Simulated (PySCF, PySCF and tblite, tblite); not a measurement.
# C5H13Si+: a path driven as a shift of bonds, and NMR exchange

Aim: the barrier and rate of a shift of bonds in C5H13Si+ (`C[C+](C)[C@H](C)[SiH3]`), and what it does to NMR lines.

Computed with tblite 0.8.0 (tight binding) and PySCF 2.14.0 (DFT, with response routines of our own); each step states its level. Atoms count from 0 throughout.

## 1. The molecule as given

19 atoms, charge 1, multiplicity 1; geometry from: force field or distance geometry start.

Bonds of the start (Å): C0–C1 1.51, C0–H6 1.09, C0–H7 1.10, C0–H8 1.10, C1–C2 1.51, C1–C3 1.52, C2–H10 1.10, C2–H11 1.08, C2–H9 1.09, C3–C4 1.53, C3–H12 1.08, C3–Si5 1.92, C4–H13 1.09, C4–H14 1.10, C4–H15 1.09, Si5–H16 1.48, Si5–H17 1.49, Si5–H18 1.48.

## 2. GFN2-xTB relaxation, start minimum

Job settings and geometry (Å):

```
{"job": {"xc": "GFN2-xTB", "basis": "xTB", "kind": "relax"}, "charge": 1, "multiplicity": 1}
C      1.153700     0.254800     1.439700
C      0.819000    -0.177300     0.035800
C      1.660600    -1.284400    -0.543000
C     -0.488700     0.197700    -0.634700
C     -0.633100     1.713100    -0.741700
Si    -2.034900    -0.650400     0.127300
H      2.220000     0.443500     1.541100
H      0.636700     1.188700     1.712000
H      0.860600    -0.518200     2.160500
H      1.667100    -1.211000    -1.633800
H      1.242700    -2.259100    -0.267700
H      2.682800    -1.226100    -0.194100
H     -0.452600    -0.190500    -1.645000
H     -0.796600     2.195500     0.218000
H     -1.484300     1.984800    -1.389900
H      0.262600     2.160000    -1.183200
H     -3.234900    -0.278400    -0.653400
H     -2.217700    -0.208600     1.536000
H     -1.872600    -2.124800     0.108700
```

Command:

```bash
OMP_NUM_THREADS=1 python ens_run.py task.json out
```

One launch serves the whole session.

Log:

```text
step      E/eV     max force
  0    -506.15570    3.658
  1    -506.44941    1.627
  2    -506.55769    0.592
  3    -506.58388    0.325
  4    -506.60537    0.286
  5    -506.62591    0.385
  6    -506.65079    0.350
  7    -506.66523    0.240
  8    -506.67590    0.227
  9    -506.68734    0.318
 10    -506.70226    0.442
 11    -506.71720    0.442
 12    -506.72844    0.272
 13    -506.73661    0.268
 14    -506.74604    0.354
 15    -506.75658    0.314
 16    -506.76451    0.229
 17    -506.77022    0.213
 18    -506.77573    0.201
 19    -506.78243    0.231
 20    -506.79008    0.262
 21    -506.79724    0.225
 22    -506.80347    0.216
 23    -506.80969    0.203
 24    -506.81584    0.226
 25    -506.82037    0.148
 26    -506.82343    0.125
 27    -506.82567    0.127
 28    -506.82758    0.134
 29    -506.82969    0.151
 30    -506.83213    0.157
 31    -506.83500    0.157
 32    -506.83819    0.125
 33    -506.84157    0.123
 34    -506.84517    0.189
 35    -506.84890    0.196
 36    -506.85235    0.133
 37    -506.85509    0.102
 38    -506.85699    0.097
 39    -506.85844    0.111
 40    -506.85998    0.117
 41    -506.86175    0.096
 42    -506.86340    0.084
 43    -506.86468    0.083
 44    -506.86591    0.082
 45    -506.86767    0.115
 46    -506.87018    0.126
 47    -506.87305    0.135
 48    -506.87571    0.109
 49    -506.87827    0.120
 50    -506.88106    0.169
 51    -506.88339    0.176
 52    -506.88610    0.121
 53    -506.88789    0.092
 54    -506.88992    0.099
 55    -506.89148    0.127
 56    -506.89499    0.131
 57    -506.89813    0.139
 58    -506.90162    0.116
 59    -506.90455    0.116
 60    -506.90751    0.111
 61    -506.90774    0.243
 62    -506.91192    0.112
 63    -506.91363    0.089
 64    -506.91756    0.100
 65    -506.91904    0.089
 66    -506.92122    0.072
 67    -506.92209    0.060
 68    -506.92298    0.066
 69    -506.92385    0.069
 70    -506.92457    0.060
 71    -506.92495    0.068
 72    -506.92528    0.043
 73    -506.92571    0.044
 74    -506.92629    0.053
 75    -506.92679    0.061
 76    -506.92714    0.048
 77    -506.92741    0.032
 78    -506.92775    0.035
 79    -506.92815    0.050
 80    -506.92860    0.063
 81    -506.92908    0.053
 82    -506.92957    0.044
 83    -506.93001    0.037
 84    -506.93037    0.042
 85    -506.93072    0.050
 86    -506.93115    0.044
 87    -506.93170    0.051
 88    -506.93222    0.050
 89    -506.93259    0.045
 90    -506.93286    0.035
 91    -506.93314    0.031
 92    -506.93336    0.037
 93    -506.93366    0.046
 94    -506.93386    0.040
 95    -506.93403    0.029
 96    -506.93418    0.021
 97    -506.93434    0.022
 98    -506.93448    0.024
 99    -506.93460    0.020
100    -506.93467    0.015
101    -506.93472    0.013
102    -506.93475    0.013
103    -506.93479    0.011
104    -506.93482    0.011
105    -506.93485    0.011
106    -506.93487    0.011
107    -506.93488    0.009
108    -506.93490    0.009
109    -506.93491    0.009
110    -506.93492    0.009
111    -506.93495    0.011
112    -506.93497    0.013
113    -506.93500    0.011
114    -506.93501    0.007
115    -506.93502    0.007
116    -506.93503    0.006
117    -506.93504    0.008
118    -506.93505    0.008
119    -506.93506    0.006
120    -506.93506    0.006
121    -506.93507    0.006
122    -506.93508    0.006
123    -506.93509    0.007
124    -506.93510    0.008
125    -506.93511    0.008
126    -506.93513    0.008
127    -506.93514    0.008
128    -506.93515    0.012
129    -506.93517    0.016
130    -506.93519    0.016
131    -506.93521    0.010
132    -506.93523    0.009
133    -506.93524    0.007
134    -506.93525    0.007
135    -506.93525    0.006
136    -506.93526    0.004
137    -506.93526    0.003
138    -506.93526    0.004
139    -506.93526    0.003
140    -506.93526    0.003
```

Hardware: 1 thread of Arm Neoverse V1, shared host.

Relaxing gained 0.780 eV and moved the atoms by 0.53 Å on average (rms).

## 3. Relaxed scan, to the middle

Job settings and geometry (Å):

```
{"job": {"xc": "GFN2-xTB", "basis": "xTB", "coordinate": [["d", [4, 3], 1], ["d", [4, 1], -1]], "kind": "drive"}, "charge": 1, "multiplicity": 1}
C      1.155172     0.378704     1.314968
C      0.710681    -0.254368     0.061291
C      1.354388    -1.523546    -0.318167
C     -0.266287     0.332573    -0.741051
C     -0.618469     1.791362    -0.578632
Si    -1.931649    -0.742354    -0.074802
H      1.808965     1.219702     1.065645
H      0.326484     0.805349     1.877378
H      1.714788    -0.306371     1.945719
H      0.982607    -1.926122    -1.256473
H      1.245491    -2.267075     0.472749
H      2.429401    -1.354294    -0.415627
H     -0.252780     0.005572    -1.778760
H     -0.936060     2.037545     0.431829
H     -1.410441     2.074735    -1.265687
H      0.253178     2.404278    -0.807753
H     -2.933164    -0.134238    -0.940085
H     -2.025064    -0.390804     1.338729
H     -1.617046    -2.141397    -0.338733
```

Log:

```text
point  coordinate     E/eV
  0     -0.904     -506.86868
  1     -0.792     -506.67127
  2     -0.559     -506.14088
  3     -0.368     -506.04628
  4     -0.197     -505.95368
  5     -0.031     -505.85700
```

Hardware: 1 thread of Arm Neoverse V1, shared host.

The highest point is number 5, 23.3 kcal/mol above the first.

## 4. Relaxed scan, from the middle, back

Job settings and geometry (Å):

```
{"job": {"xc": "GFN2-xTB", "basis": "xTB", "coordinate": [["d", [4, 3], 1], ["d", [4, 1], -1]], "kind": "drive"}, "charge": 1, "multiplicity": 1}
C      0.792449     0.114625     1.470434
C      0.599099    -0.157468     0.013983
C      1.812700    -0.715758    -0.671638
C     -0.678556    -0.332002    -0.571621
C     -0.075214     1.239309    -0.735164
Si    -2.414156    -0.474295     0.278466
H      1.653686     0.758101     1.641238
H     -0.083020     0.552666     1.937217
H      0.996973    -0.833140     1.967481
H      1.704722    -0.738174    -1.753316
H      1.942141    -1.744355    -0.333670
H      2.718124    -0.172590    -0.408833
H     -0.658279    -0.823731    -1.540318
H     -0.563555     1.869598     0.001731
H     -0.515398     1.395741    -1.725166
H      0.948214     1.596401    -0.892222
H     -3.321331     0.130867    -0.689648
H     -2.357824     0.279130     1.527931
H     -2.534300    -1.915471     0.449471
```

Log:

```text
point  coordinate     E/eV
  0     -0.182     -505.94573
  1     -0.304     -506.01442
  2     -0.432     -506.09588
  3     -0.568     -506.20056
  4     -0.752     -506.50535
  5     -0.851     -506.74063
  6     -0.934     -506.89961
  7     -1.012     -506.93444
```

Hardware: 1 thread of Arm Neoverse V1, shared host.

## 5. Relaxed scan, from the middle, on

job is that of step 4.

Log:

```text
point  coordinate     E/eV
  0      0.066     -505.79540
  1      0.191     -505.70597
  2      0.317     -505.63813
  3      0.434     -505.52311
  4      0.558     -505.37282
  5      0.718     -505.23601
  6      0.843     -505.15280
  7      1.026     -506.11484
```

The highest point is number 6, 14.8 kcal/mol above the first.

## 6. Nudged elastic band, leg 1

Job settings and geometry (Å):

```
{"job": {"xc": "GFN2-xTB", "basis": "xTB", "kind": "neb"}, "charge": 1, "multiplicity": 1}
C      1.212427     0.506232     1.215860
C      0.716441    -0.230728     0.040660
C      1.368546    -1.512441    -0.277023
C     -0.317028     0.271716    -0.748232
C     -0.698598     1.730299    -0.676163
Si    -1.916351    -0.787373     0.084638
H      1.820594     1.346151     0.867336
H      0.404037     0.948197     1.795908
H      1.831050    -0.113503     1.858975
H      2.432319    -1.331139    -0.447751
H      0.954947    -1.993390    -1.159237
H      1.320319    -2.194409     0.573115
H     -0.349330    -0.132431    -1.758026
H     -0.966171     2.046277     0.329366
H     -1.534800     1.942328    -1.336000
H      0.142096     2.343196    -1.000994
H     -2.979361    -0.264780    -0.762888
H     -1.940271    -0.338466     1.473220
H     -1.580469    -2.194404    -0.097638
```

Log:

```text
image   E - E0 / eV
  0       0.0000
  1       0.0406
  2       0.4018
  3       1.2637
  4       0.6668
  5       0.1416
  6      -0.0000
```

The run did not converge, so its numbers are no properties of the molecule.

## 7. Saddle search, leg 1

Job settings and geometry (Å):

```
{"job": {"xc": "GFN2-xTB", "basis": "xTB", "kind": "saddle"}, "charge": 1, "multiplicity": 1}
C      0.602974     0.136919     1.388071
C      0.422537     0.073643    -0.129151
C      1.584185    -0.689488    -0.797066
C     -0.861337    -0.447235    -0.556985
C      0.492077     1.535648    -0.669030
Si    -2.461165    -0.708750     0.427636
H      1.572867     0.565886     1.625898
H     -0.159243     0.745182     1.866815
H      0.563093    -0.863245     1.810878
H      1.512727    -0.662102    -1.881267
H      1.578835    -1.727315    -0.474580
H      2.531414    -0.243699    -0.507177
H     -0.870131    -0.819228    -1.579732
H     -0.270870     2.158995    -0.209959
H      0.381183     1.571293    -1.749702
H      1.477903     1.903134    -0.398918
H     -3.546854    -0.749815    -0.539580
H     -2.578936     0.257401     1.510259
H     -1.971259    -2.037225     0.863591
```

Log:

```text
step      E/eV     max force
  0    -505.15280   0.7935
  1    -505.19445   0.5449
  2    -505.21435   0.3351
  3    -505.21858   0.2451
  4    -505.21113   0.3371
  5    -505.22976   0.2540
  6    -505.21571   0.1732
  7    -505.19770   0.1474
  8    -505.17946   0.1938
  9    -505.16468   0.2764
 10    -505.15637   0.1384
 11    -505.15383   0.0920
 12    -505.15344   0.1263
 13    -505.15542   0.0410
 14    -505.15566   0.0195
 15    -505.15572   0.0272
 16    -505.15564   0.0547
 17    -505.15578   0.0090
 18    -505.15580   0.0220
 19    -505.15582   0.0045
 20    -505.15583   0.0010
lowest wavenumbers (cm-1): -201.6 50.4 158.3 170.3 196.3 240.6
```

Point group C1; 1 imaginary mode, 202i cm⁻¹, carried by C2, C4, C1, H18. Steps downhill from it reached both ends.

## 8. DFT refinement, start: B3LYP-D3(BJ)/def2-SVP

Job settings and geometry (Å):

```
{"job": {"xc": "B3LYP", "basis": "def2-SVP", "kind": "refine"}, "charge": 1, "multiplicity": 1}
C      1.155172     0.378704     1.314968
C      0.710681    -0.254368     0.061291
C      1.354388    -1.523546    -0.318167
C     -0.266287     0.332573    -0.741051
C     -0.618469     1.791362    -0.578632
Si    -1.931649    -0.742354    -0.074802
H      1.808965     1.219702     1.065645
H      0.326484     0.805349     1.877378
H      1.714788    -0.306371     1.945719
H      0.982607    -1.926122    -1.256473
H      1.245491    -2.267075     0.472749
H      2.429401    -1.354294    -0.415627
H     -0.252780     0.005572    -1.778760
H     -0.936060     2.037545     0.431829
H     -1.410441     2.074735    -1.265687
H      0.253178     2.404278    -0.807753
H     -2.933164    -0.134238    -0.940085
H     -2.025064    -0.390804     1.338729
H     -1.617046    -2.141397    -0.338733
```

Log:

```text
step      E/eV     max force
  0    -13262.51983   0.8903
  1    -13262.60149   0.1901
  2    -13262.60612   0.0728
  3    -13262.60654   0.0700
  4    -13262.60492   0.2151
  5    -13262.60684   0.0107
```

Run time: 92 s. Hardware: 1 thread of Arm Neoverse V1, shared host; peak memory 0.63 GiB.

Gain 0.087 eV; displacement 0.05 Å root mean square.

DFT refinement, saddle of leg 1: B3LYP-D3(BJ)/def2-SVP:

Job settings and geometry (Å):

```
{"job": {"xc": "B3LYP", "basis": "def2-SVP", "kind": "refine"}, "charge": 1, "multiplicity": 1}
C      0.541133     0.267425     1.410513
C      0.374054     0.203844    -0.097996
C      1.424646    -0.770940    -0.724030
C     -0.900857    -0.247865    -0.569075
C      0.641812     1.594030    -0.749000
Si    -2.357882    -0.959108     0.431049
H      1.551213     0.577408     1.664943
H     -0.148333     0.985044     1.847858
H      0.361084    -0.705078     1.862679
H      1.342631    -0.822435    -1.805817
H      1.302267    -1.766482    -0.307179
H      2.411488    -0.395036    -0.465527
H     -0.992748    -0.278293    -1.651882
H     -0.073439     2.321656    -0.376011
H      0.578788     1.556455    -1.832696
H      1.644257     1.905551    -0.466630
H     -3.525349    -0.950029    -0.436298
H     -2.462268    -0.234602     1.690559
H     -1.712496    -2.281544     0.574542
```

Log:

```text
step      E/eV     max force
  0    -13260.84320   0.5732
  1    -13260.90760   0.2291
  2    -13260.92364   0.0839
  3    -13260.92550   0.0333
  4    -13260.92552   0.0164
  5    -13260.92496   0.0494
  6    -13260.92557   0.0044
```

It took 1.8 min on 1 thread of Arm Neoverse V1, shared host; peak memory 0.62 GiB.

Relaxing gained 0.082 eV and moved the atoms by 0.06 Å on average (rms).

## 9. Shieldings, start: revPBE/pcSseg-1

Job settings and geometry (Å):

```
{"job": {"kind": "nmr", "xc": "revPBE", "basis": "pcSseg-1", "pop": false}, "charge": 1, "multiplicity": 1}
C      1.155888     0.370188     1.337410
C      0.713099    -0.260676     0.071049
C      1.356250    -1.534810    -0.329089
C     -0.272787     0.345710    -0.737263
C     -0.635768     1.820137    -0.585807
Si    -1.884903    -0.734785    -0.084016
H      1.891940     1.151240     1.057665
H      0.344933     0.899786     1.856874
H      1.655429    -0.333961     2.014709
H      0.992057    -1.936492    -1.282794
H      1.255831    -2.289405     0.470170
H      2.444006    -1.345574    -0.409642
H     -0.268776    -0.028755    -1.774827
H     -0.955484     2.083688     0.433456
H     -1.447959     2.088243    -1.274214
H      0.236729     2.445291    -0.834298
H     -2.942210    -0.134311    -0.927755
H     -2.027513    -0.434167     1.358568
H     -1.620566    -2.162095    -0.367656
```

Log:

```text
coarse grid: 15120 points
cycle   1  E = -487.3030485775  dE =  3.225e-01  |g| = 5.136e-01  |ddm| = 3.714e+00
cycle   2  E = -487.2279962358  dE =  7.505e-02  |g| = 7.516e-01  |ddm| = 1.154e+00
cycle   3  E = -487.3661830945  dE = -1.382e-01  |g| = 1.210e-01  |ddm| = 6.732e-01
cycle   4  E = -487.3694156072  dE = -3.233e-03  |g| = 5.091e-02  |ddm| = 1.512e-01
cycle   5  E = -487.3701891320  dE = -7.735e-04  |g| = 7.970e-03  |ddm| = 5.963e-02
cycle   6  E = -487.3702027215  dE = -1.359e-05  |g| = 3.736e-03  |ddm| = 1.143e-02
cycle   7  E = -487.3702062900  dE = -3.568e-06  |g| = 6.857e-04  |ddm| = 4.538e-03
final grid: 137808 points
cycle   8  E = -487.4132269211  dE = -6.369e-05  |g| = 1.272e-02  |ddm| = 5.157e-02
cycle   9  E = -487.4131654758  dE =  6.145e-05  |g| = 1.934e-02  |ddm| = 2.820e-02
cycle  10  E = -487.4132679693  dE = -1.025e-04  |g| = 2.500e-03  |ddm| = 1.938e-02
cycle  11  E = -487.4132695250  dE = -1.556e-06  |g| = 7.017e-04  |ddm| = 2.912e-03
cycle  12  E = -487.4132696385  dE = -1.135e-07  |g| = 2.384e-04  |ddm| = 7.536e-04
cycle  13  E = -487.4132696531  dE = -1.462e-08  |g| = 4.590e-05  |ddm| = 2.456e-04
cycle  14  E = -487.4132696536  dE = -4.704e-10  |g| = 1.514e-05  |ddm| = 6.589e-05
converged SCF energy = -487.4132696536

GIAO shielding tensors (ppm)
atom      isotropic    diamagn.    paramagn.     s11        s22        s33       span
  0 C      144.562     250.438    -105.875    114.365    156.797    162.524     48.159
  1 C      -87.830     267.001    -354.832   -234.819   -178.305    149.632    384.451
  2 C      137.204     249.839    -112.635    110.048    134.804    166.761     56.713
  3 C       90.739     260.379    -169.640     31.846    104.138    136.232    104.386
  4 C      159.899     248.051     -88.152    146.978    152.919    179.801     32.823
  5 Si     340.572     881.113    -540.541    272.282    322.677    426.758    154.475
  6 H       28.585      28.890      -0.306     24.513     26.925     34.315      9.802
  7 H       28.093      31.663      -3.571     24.477     28.641     31.159      6.682
  8 H       28.107      29.696      -1.589     24.697     27.668     31.957      7.260
  9 H       28.357      30.968      -2.611     25.089     28.009     31.973      6.884
 10 H       27.954      29.175      -1.220     25.559     26.356     31.948      6.389
 11 H       27.826      27.881      -0.055     24.521     26.275     32.680      8.160
 12 H       25.952      34.296      -8.344     23.132     26.525     28.201      5.069
 13 H       29.376      30.914      -1.539     26.379     28.297     33.451      7.072
 14 H       29.097      28.774       0.322     24.826     27.322     35.142     10.315
 15 H       29.268      29.575      -0.308     24.899     26.499     36.405     11.507
 16 H       26.167      28.807      -2.641     23.081     24.734     30.685      7.604
 17 H       27.092      30.004      -2.913     23.858     26.338     31.079      7.221
 18 H       26.765      29.795      -3.030     23.111     25.874     31.310      8.198
```

It took 34 s on 1 thread of Arm Neoverse V1, shared host; peak memory 0.69 GiB.

In short: HOMO -12.43 eV, LUMO -8.21 eV.

(Continued in part 2 of 2.)
